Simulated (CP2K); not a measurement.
# GFN1-xTB run of CH6FNSSi (SMILES C[Si](N)(F)S)

Aim: the energy difference between two shapes of CH6FNSSi at GFN1-xTB, from 2 runs. 

The results are computed with CP2K 2026.2.

5 further runs of the same task are left out: 2 that didn't finish, 3 set aside as unsound or not needed.

**1. The structure to begin with**

CH6FNSSi: 11 atoms, total charge 0, spin state singlet. SMILES: `C[Si](N)(F)S`. Geometry: relaxed at GFN2-xTB. This is one conformer, not always the lowest.

Bond lengths: C1–Si2 1.886 Å, Si2–N3 1.711 Å, Si2–F4 1.619 Å, Si2–S5 2.148 Å, C1–H6 1.085 Å, C1–H7 1.085 Å, C1–H8 1.086 Å, N3–H9 1.007 Å, N3–H10 1.006 Å, S5–H11 1.324 Å. Some angles: C1–Si2–N3 110.7°, C1–Si2–F4 107.5°, C1–Si2–S5 114.7°, N3–Si2–F4 113.0°, N3–Si2–S5 107.1°, F4–Si2–S5 103.8°, Si2–C1–H6 110.6°, Si2–C1–H7 111.8°, Si2–C1–H8 110.9°, Si2–N3–H9 120.5°.

**2. Energy and gradient at GFN1-xTB**

The input, gas.inp:

```
&GLOBAL
 PROJECT_NAME gas
 RUN_TYPE ENERGY_FORCE
 PRINT_LEVEL MEDIUM
&END GLOBAL

&FORCE_EVAL
 METHOD QS
 &DFT
  &QS
   METHOD XTB
   EPS_DEFAULT 1.0E-10
   &XTB
    GFN_TYPE 1
    CHECK_ATOMIC_CHARGES F
   &END XTB
  &END QS
  ! no periodic images
  &POISSON
   PERIODIC NONE
   POISSON_SOLVER ANALYTIC
  &END POISSON
  ! SCF settings
  &SCF
   SCF_GUESS ATOMIC
   EPS_SCF 1.0E-06
   MAX_SCF 150
   ADDED_MOS 8
   &DIAGONALIZATION
    ALGORITHM STANDARD
   &END DIAGONALIZATION
   &MIXING
    METHOD BROYDEN_MIXING
    ALPHA 0.4
    NBUFFER 8
   &END MIXING
  &END SCF
  &PRINT
   &MOMENTS
    PERIODIC F
    REFERENCE COM
    MAX_MOMENT 1
   &END MOMENTS
   &MO ON
    ENERGIES T
    OCCUPATION_NUMBERS T
    NDIGITS 6
    &EACH
     QS_SCF 0
    &END EACH
    ADD_LAST NUMERIC
   &END MO
   &HIRSHFELD OFF
   &END HIRSHFELD
  &END PRINT
 &END DFT
 ! atoms, cell and kinds
 &SUBSYS
  ! vacuum box
  &CELL
   ABC 12.4 11.9 11.7
   PERIODIC NONE
  &END CELL
  &COORD
   C      4.691040     6.758525     6.278805
   Si     6.426520     6.497315     5.588235
   N      7.500380     5.997625     6.823175
   F      6.879430     7.878975     4.875485
   S      6.556580     5.043645     4.012775
   H      4.698910     7.519525     7.052645
   H      4.289230     5.848795     6.712015
   H      4.008790     7.087435     5.500335
   H      8.391210     5.589545     6.590815
   H      7.557420     6.510285     7.687225
   H      6.168250     4.021025     4.759315
  &END COORD
 &END SUBSYS
 &PRINT
  &FORCES ON
  &END FORCES
 &END PRINT
&END FORCE_EVAL
```

Started as:

```bash
OMP_NUM_THREADS=1 cp2k.psmp gas.inp > gas.out
```

The program printed:

```text
CP2K| version string:                                       CP2K version 2026.2
[...]
 GLOBAL| Method name                                                        CP2K
[...]
 GLOBAL| Run type                                                   ENERGY_FORCE
[...]
                             - Atoms:                                         11
[...]
                             - Spherical basis functions:                     42
[...]
 Number of electrons:                                                         32
[...]
     1 NoMix/Diag. 0.40E+00    0.0     0.62936367       -19.3064889819 -1.93E+01
[...]
    63 Broy./Diag. 0.40E+00    0.0     0.00000018       -19.4062586930  1.29E-06
  *** SCF run converged in    63 steps ***
[...]
 TB_DIPOLE| Moment [Debye]         -0.15230126      -1.59218557       1.95146063
 TB_DIPOLE| Derivative [a.u.]       0.00000000       0.00000000       0.00000000
[...]
 ENERGY| Total FORCE_EVAL ( QS ) energy [hartree]            -19.406258208731753
 FORCES| Atomic forces [hartree/bohr]
 FORCES|   Atom     x               y               z               |f|
 FORCES|      1  4.48226300E-03  1.91062172E-03  1.44081208E-04   4.87461961E-03
 FORCES|      2  8.01291230E-03 -1.03496006E-02 -3.04473600E-02   3.31415559E-02
 FORCES|      3  2.90292949E-03  6.75038647E-03  3.11361483E-03   7.98055853E-03
 FORCES|      4 -4.11187783E-03 -6.84654229E-03  3.72912155E-03   8.81413797E-03
 FORCES|      5 -1.93177037E-03  1.11790815E-02  1.07488442E-02   1.56282197E-02
 FORCES|      6 -3.88493204E-03  3.58721128E-03  4.68626192E-03   7.06553838E-03
 FORCES|      7 -4.43906222E-03 -2.80971422E-03  2.70079056E-03   5.90711749E-03
 FORCES|      8 -4.99297792E-03  1.57683395E-03 -1.34304530E-03   5.40555312E-03
 FORCES|      9  2.92067101E-04 -1.66738955E-03  4.29818774E-03   4.61951393E-03
 FORCES|     10  2.97445134E-03 -3.60490501E-03  3.58708670E-03   5.89151016E-03
 FORCES|     11  6.95997149E-04  2.74016726E-04 -1.21758334E-03   1.42898789E-03
 FORCES| Sum     1.30212681E-16 -4.60352242E-16  1.51788304E-18
 FORCES| Total atomic force                                       4.78415963E-16
[...]
```

It took 0.3 s on 1 thread of Arm Neoverse V2, shared host.

**3. The distorted shape at the same level**

The input, qs.inp:

```
&GLOBAL
 PROJECT_NAME qs
 RUN_TYPE ENERGY_FORCE
 PRINT_LEVEL MEDIUM
&END GLOBAL

&FORCE_EVAL
 METHOD QUICKSTEP
 &DFT
  CHARGE 0
  MULTIPLICITY 1
  &QS
   METHOD XTB
   EPS_DEFAULT 1.0E-10
   &XTB
    GFN_TYPE 1
    CHECK_ATOMIC_CHARGES F
   &END XTB
  &END QS
  &POISSON
   PERIODIC NONE
   POISSON_SOLVER ANALYTIC
  &END POISSON
  # SCF settings
  &SCF
   SCF_GUESS ATOMIC
   EPS_SCF 1.0E-06
   MAX_SCF 150
   ADDED_MOS 8
   &DIAGONALIZATION
    ALGORITHM STANDARD
   &END DIAGONALIZATION
   &MIXING
    METHOD BROYDEN_MIXING
    ALPHA 0.4
    NBUFFER 8
   &END MIXING
  &END SCF
  # extra output
  &PRINT
   &MOMENTS
    PERIODIC F
    REFERENCE COM
    MAX_MOMENT 1
   &END MOMENTS
   &MO ON
    ENERGIES T
    OCCUPATION_NUMBERS T
    NDIGITS 6
    &EACH
     QS_SCF 0
    &END EACH
    ADD_LAST NUMERIC
   &END MO
   &HIRSHFELD OFF
   &END HIRSHFELD
  &END PRINT
 &END DFT
 &SUBSYS
  # box in angstrom
  &CELL
   ABC [angstrom] 12.2 11.8 11.7
   PERIODIC NONE
  &END CELL
  &COORD
   C      4.498220     6.688860     6.375548
   Si     6.307318     6.492556     5.707567
   N      7.465784     6.015875     6.803579
   F      6.662825     7.817883     4.966170
   S      6.386010     4.987746     3.988286
   H      4.465620     7.456913     7.050100
   H      3.977214     5.869572     6.802188
   H      4.028413     7.073136     5.555329
   H      8.222786     5.360827     6.724574
   H      7.409521     6.297878     7.711714
   H      5.877270     3.982118     4.769870
  &END COORD
 &END SUBSYS
 &PRINT
  &FORCES ON
  &END FORCES
 &END PRINT
&END FORCE_EVAL
```

Started as:

```bash
OMP_NUM_THREADS=1 cp2k.psmp qs.inp > qs.out
```

The program printed:

```text
CP2K| version string:                                       CP2K version 2026.2
[...]
 GLOBAL| Method name                                                        CP2K
[...]
 GLOBAL| Run type                                                   ENERGY_FORCE
[...]
                             - Atoms:                                         11
[...]
                             - Spherical basis functions:                     42
[...]
 Number of electrons:                                                         32
[...]
     1 NoMix/Diag. 0.40E+00    0.0     0.67746243       -19.2780101906 -1.93E+01
[...]
    48 Broy./Diag. 0.40E+00    0.0     0.00000098       -19.3811743372 -1.89E-07
  *** SCF run converged in    48 steps ***
[...]
 TB_DIPOLE| Moment [Debye]         -0.10071192      -1.30304066       2.59437489
 TB_DIPOLE| Derivative [a.u.]       0.00000000       0.00000000       0.00000000
[...]
 ENERGY| Total FORCE_EVAL ( QS ) energy [hartree]            -19.381174664725741
 FORCES| Atomic forces [hartree/bohr]
 FORCES|   Atom     x               y               z               |f|
 FORCES|      1  5.03883351E-02 -2.93287187E-02 -1.11366295E-03   5.83129342E-02
 FORCES|      2 -2.32057178E-02 -4.83024227E-02 -4.99033536E-02   7.32255016E-02
 FORCES|      3  1.90198092E-02 -2.12386533E-02 -2.23729430E-02   3.62406142E-02
 FORCES|      4  2.35217814E-03  1.90070934E-02 -6.14287852E-03   2.01131126E-02
 FORCES|      5 -1.02699698E-02  1.35974681E-02  4.30650906E-02   4.63137717E-02
 FORCES|      6 -8.20218630E-04  4.00809870E-02  4.17079849E-02   5.78507933E-02
 FORCES|      7 -7.93716014E-03 -1.70529999E-02  2.55060258E-03   1.89818042E-02
 FORCES|      8 -3.65408923E-02  1.41541325E-02 -4.61015923E-02   6.05056452E-02
 FORCES|      9  2.63256007E-06 -4.59860549E-04 -4.69282357E-03   4.71530187E-03
 FORCES|     10 -8.34281804E-04  1.72569767E-02  5.55012099E-02   5.81281651E-02
 FORCES|     11  7.84528550E-03  1.22859973E-02 -1.24976340E-02   1.92011742E-02
 FORCES| Sum     8.50014503E-17 -2.94902991E-17  4.09394740E-16
 FORCES| Total atomic force                                       4.19164619E-16
[...]
```

It took 0.28 s on 1 thread of Arm Neoverse V2, shared host.

**4. What came out**

Level: GFN1-xTB.

```
                                                  quantity          value
                                 first shape: total energy   -19.40626 Eh
    first shape: dipole moment (from atomic charges alone)         2.52 D
                                  first shape: HOMO energy      -11.04 eV
                                  first shape: LUMO energy       -3.82 eV
                                first shape: HOMO–LUMO gap        7.22 eV
                            first shape: dispersion energy  -10.77 kJ/mol
                     first shape: largest force on an atom     1.704 eV/Å
                             distorted shape: total energy   -19.38117 Eh
distorted shape: dipole moment (from atomic charges alone)         2.90 D
                              distorted shape: HOMO energy      -10.59 eV
                              distorted shape: LUMO energy       -4.08 eV
                            distorted shape: HOMO–LUMO gap        6.52 eV
                        distorted shape: dispersion energy  -10.67 kJ/mol
                 distorted shape: largest force on an atom     3.765 eV/Å
                    energy change with the atoms displaced       0.683 eV
```

In words: With the atoms displaced the energy rises by 0.68 eV (15.7 kcal/mol). The first shape isn't relaxed at this level, so the change isn't measured from a minimum. The largest force (first shape) is 1.70 eV/Å: the shape isn't a stationary point for this species at this level. The dipole (first shape) comes from point charges on the atoms alone, without atomic dipoles, so it is partial. The dipole (distorted shape) comes from point charges on the atoms alone, without atomic dipoles, so it is partial.
